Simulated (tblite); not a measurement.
**CH5ClSn (SMILES [H][Sn]([H])([CH3])[Cl]) at GFN1-xTB**

What is the vertical singlet–triplet gap of CH5ClSn at GFN1-xTB? The job is set up through a Python script.

The results are computed with tblite 0.8.0.

20 further runs of the same task are left out: 20 set aside as unsound or not needed.

## (1) The system as given

CH5ClSn: 8 atoms, total charge 0, spin state singlet. As SMILES, `[H][Sn]([H])([CH3])[Cl]`. Geometry: a GFN2-xTB relaxation, a rough one for these elements and not checked as a minimum.

Bond lengths: Sn1–C4 2.165 Å, Sn1–Cl8 2.299 Å, Sn1–H2 1.698 Å, Sn1–H3 1.698 Å, C4–H5 1.083 Å, C4–H6 1.084 Å, C4–H7 1.085 Å. Some angles: C4–Sn1–Cl8 106.8°, Sn1–C4–H5 110.8°, Sn1–C4–H6 109.2°, Sn1–C4–H7 109.2°, H2–Sn1–C4 114.5°, H2–Sn1–Cl8 106.7°, H3–Sn1–C4 114.6°, H3–Sn1–Cl8 106.9°, H5–C4–H6 109.3°, H5–C4–H7 109.3°.

## (2) Energy and forces at GFN1-xTB

Contents of xtb_job.py:

```python
import json
import numpy as np
from tblite.interface import Calculator

symbols = ["Sn", "H", "H", "C", "H", "H", "H", "Cl"]
numbers = np.array([50, 1, 1, 6, 1, 1, 1, 17])
positions = np.array([  # bohr
    [1.005032, -1.342121, 0.717094],
    [1.080848, -1.562860, 3.917988],
    [4.035964, -1.612938, -0.302451],
    [-0.988705, 1.932169, -0.713391],
    [-0.169244, 3.658056, 0.019445],
    [-2.955777, 1.821847, -0.149458],
    [-0.878609, 1.945757, -2.760039],
    [-1.129508, -4.839910, -0.729170],
])

xtb = Calculator("GFN1-xTB", numbers, positions, charge=0, uhf=0)
xtb.set("accuracy", 0.1)
xtb.add("spin-polarization", 1.0)
sp = xtb.singlepoint()

print(f"total energy: {sp.get('energy') * 2625.4996:.8f} kJ/mol")
eps = np.atleast_2d(sp.get("orbital-energies")) * 27.211386
occ = np.atleast_2d(sp.get("orbital-occupations"))
filled = occ.sum(axis=0) if eps.shape[0] == 1 else occ[0]
homo = np.nonzero(filled > 0.5)[0].max()
print("  MO   occupation   energy/eV")
for i in range(max(0, homo - 4), min(eps.shape[1], homo + 5)):
    print(f"{i + 1:4d} {filled[i]:10.4f} {eps[0, i]:12.4f}")
mu = sp.get("dipole") * 2.541746
print(f"dipole: {np.linalg.norm(mu):.4f} D, components " + " ".join(f"{c:.4f}" for c in mu))
q = sp.get("charges")
g = sp.get("gradient")
print("atom     charge      dE/dx        dE/dy        dE/dz   (Eh/bohr)")
for i, s in enumerate(symbols):
    print(f"{s:<2}{i + 1:<3} {q[i]:9.4f} {g[i, 0]:12.7f} {g[i, 1]:12.7f} {g[i, 2]:12.7f}")
print(f"gradient norm {np.linalg.norm(g):.6f} Eh/bohr")
out = {k: np.asarray(sp.get(k)).tolist() for k in ("energy", "gradient", "charges", "dipole", "orbital-energies", "orbital-occupations")}
out.update(symbols=symbols, positions=(positions * 0.529177210903).tolist())
json.dump(out, open("results.json", "w"))
```

On the command line:

```
$ python xtb_job.py
```

The log of the run:

```text
------------------------------------------------------------
  cycle        total energy    energy error   density error
------------------------------------------------------------
      1     -11.55984617305  -1.1625979E+01   2.6199535E-01
      2     -11.56417947762  -4.3333046E-03   1.5079593E-01
      3     -11.56422675273  -4.7275102E-05   1.7709178E-02
      4     -11.56431463517  -8.7882446E-05   2.3733077E-03
      5     -11.56431876575  -4.1305782E-06   5.1593371E-04
      6     -11.56431899242  -2.2666790E-07   6.3094601E-05
      7     -11.56431899520  -2.7840361E-09   1.0933654E-05
      8     -11.56431899531  -1.0586376E-10   6.7816171E-06
      9     -11.56431899537  -6.6933126E-11   1.1368971E-07
------------------------------------------------------------

 total:                                   0.009 sec
total energy: -30362.11489663 kJ/mol
  MO   occupation   energy/eV
   6     1.0000     -13.3134
   7     1.0000     -13.1820
   8     1.0000     -12.8943
   9     1.0000     -12.4141
  10     1.0000     -12.1898
  11     0.0000      -6.3972
  12     0.0000      -5.0790
  13     0.0000      -3.9293
  14     0.0000      -3.8725
dipole: 3.3120 D, components 0.9469 3.1142 0.6122
atom     charge      dE/dx        dE/dy        dE/dz   (Eh/bohr)
Sn1      0.1399   -0.0076615   -0.0095363   -0.0054630
H 2      0.0196    0.0017902    0.0001782    0.0051886
H 3      0.0200    0.0055075    0.0001166   -0.0000653
C 4     -0.1161   -0.0002005    0.0040515    0.0002609
H 5      0.0364   -0.0008122    0.0010840   -0.0006154
H 6      0.0417   -0.0009428   -0.0004479    0.0002286
H 7      0.0409    0.0001007   -0.0003418   -0.0010830
Cl8     -0.1824    0.0022185    0.0048957    0.0015486
gradient norm 0.017101 Eh/bohr
```

It took 0.25 s on 1 thread of Intel Xeon at 2.70GHz, shared host.

## (3) The triplet at the same level

Contents of calc.py:

```python
"""GFN1-xTB energy and gradient"""
import json
import numpy as np
from tblite.interface import Calculator

symbols = ["Sn", "H", "H", "C", "H", "H", "H", "Cl"]
numbers = np.array([50, 1, 1, 6, 1, 1, 1, 17])
positions = np.array([  # bohr
    [1.005032, -1.342121, 0.717094],
    [1.080848, -1.562860, 3.917988],
    [4.035964, -1.612938, -0.302451],
    [-0.988705, 1.932169, -0.713391],
    [-0.169244, 3.658056, 0.019445],
    [-2.955777, 1.821847, -0.149458],
    [-0.878609, 1.945757, -2.760039],
    [-1.129508, -4.839910, -0.729170],
])

calc = Calculator("GFN1-xTB", numbers, positions, charge=0, uhf=2)
calc.set("verbosity", 0)
calc.set("accuracy", 0.1)
calc.add("spin-polarization", 1.0)
wfn = calc.singlepoint()

print(f"E(total): {wfn.get('energy') * 2625.4996:.8f} kJ/mol")
eps = np.atleast_2d(wfn.get("orbital-energies")) * 27.211386
occ = np.atleast_2d(wfn.get("orbital-occupations"))
filled = occ.sum(axis=0) if eps.shape[0] == 1 else occ[0]
homo = np.nonzero(filled > 0.5)[0].max()
print(f"HOMO {eps[0, homo]:.4f} eV")
if homo + 1 < eps.shape[1]:
    print(f"LUMO {eps[0, homo + 1]:.4f} eV, gap {eps[0, homo + 1] - eps[0, homo]:.4f} eV")
mu = wfn.get("dipole") * 2.541746
print(f"dipole: {np.linalg.norm(mu):.4f} D, components " + " ".join(f"{c:.4f}" for c in mu))
q = wfn.get("charges")
g = wfn.get("gradient")
print("atom     charge      dE/dx        dE/dy        dE/dz   (Eh/bohr)")
for i, s in enumerate(symbols):
    print(f"{s:<2}{i + 1:<3} {q[i]:9.4f} {g[i, 0]:12.7f} {g[i, 1]:12.7f} {g[i, 2]:12.7f}")
print(f"gradient norm {np.linalg.norm(g):.6f} Eh/bohr")
out = {k: np.asarray(wfn.get(k)).tolist() for k in ("energy", "gradient", "charges", "dipole", "orbital-energies", "orbital-occupations")}
out.update(symbols=symbols, positions=(positions * 0.529177210903).tolist())
json.dump(out, open("results.json", "w"))
```

On the command line:

```
$ python calc.py
```

The log of the run:

```text
E(total): -29831.39508768 kJ/mol
HOMO -6.6418 eV
LUMO -5.0973 eV, gap 1.5445 eV
dipole: 3.6086 D, components 0.4356 3.5715 0.2768
atom     charge      dE/dx        dE/dy        dE/dz   (Eh/bohr)
Sn1      0.1701   -0.0055165    0.0188929   -0.0036112
H 2     -0.0236   -0.0152196    0.0025882   -0.0390930
H 3     -0.0242   -0.0422050    0.0030799   -0.0011496
C 4     -0.0794    0.0523401   -0.0982832    0.0378836
H 5      0.0293   -0.0039419    0.0044697   -0.0030121
H 6      0.0273   -0.0062234    0.0074144   -0.0034679
H 7      0.0268   -0.0049177    0.0075294   -0.0047059
Cl8     -0.1262    0.0256840    0.0543087    0.0171561
gradient norm 0.148156 Eh/bohr
```

It took 0.25 s on 1 thread of Intel Xeon at 2.70GHz, shared host.

## (4) What came out

At GFN1-xTB:

```
                                        quantity         value
                           singlet: total energy  -11.56432 Eh
                          singlet: dipole moment        3.31 D
                            singlet: HOMO energy     -12.19 eV
                            singlet: LUMO energy      -6.40 eV
                          singlet: HOMO–LUMO gap       5.79 eV
               singlet: largest force on an atom    0.689 eV/Å
                           triplet: total energy  -11.36218 Eh
                          triplet: dipole moment        3.61 D
  triplet: HOMO energy (as the program lists it)      -6.64 eV
  triplet: LUMO energy (as the program lists it)      -5.10 eV
               triplet: largest force on an atom    6.048 eV/Å
vertical energy of the triplet above the singlet      5.501 eV
```

In words: At this shape the triplet lies 5.50 eV (127 kcal/mol) above the singlet. The largest force (singlet) is 0.69 eV/Å: the shape isn't a stationary point for this species at this level.
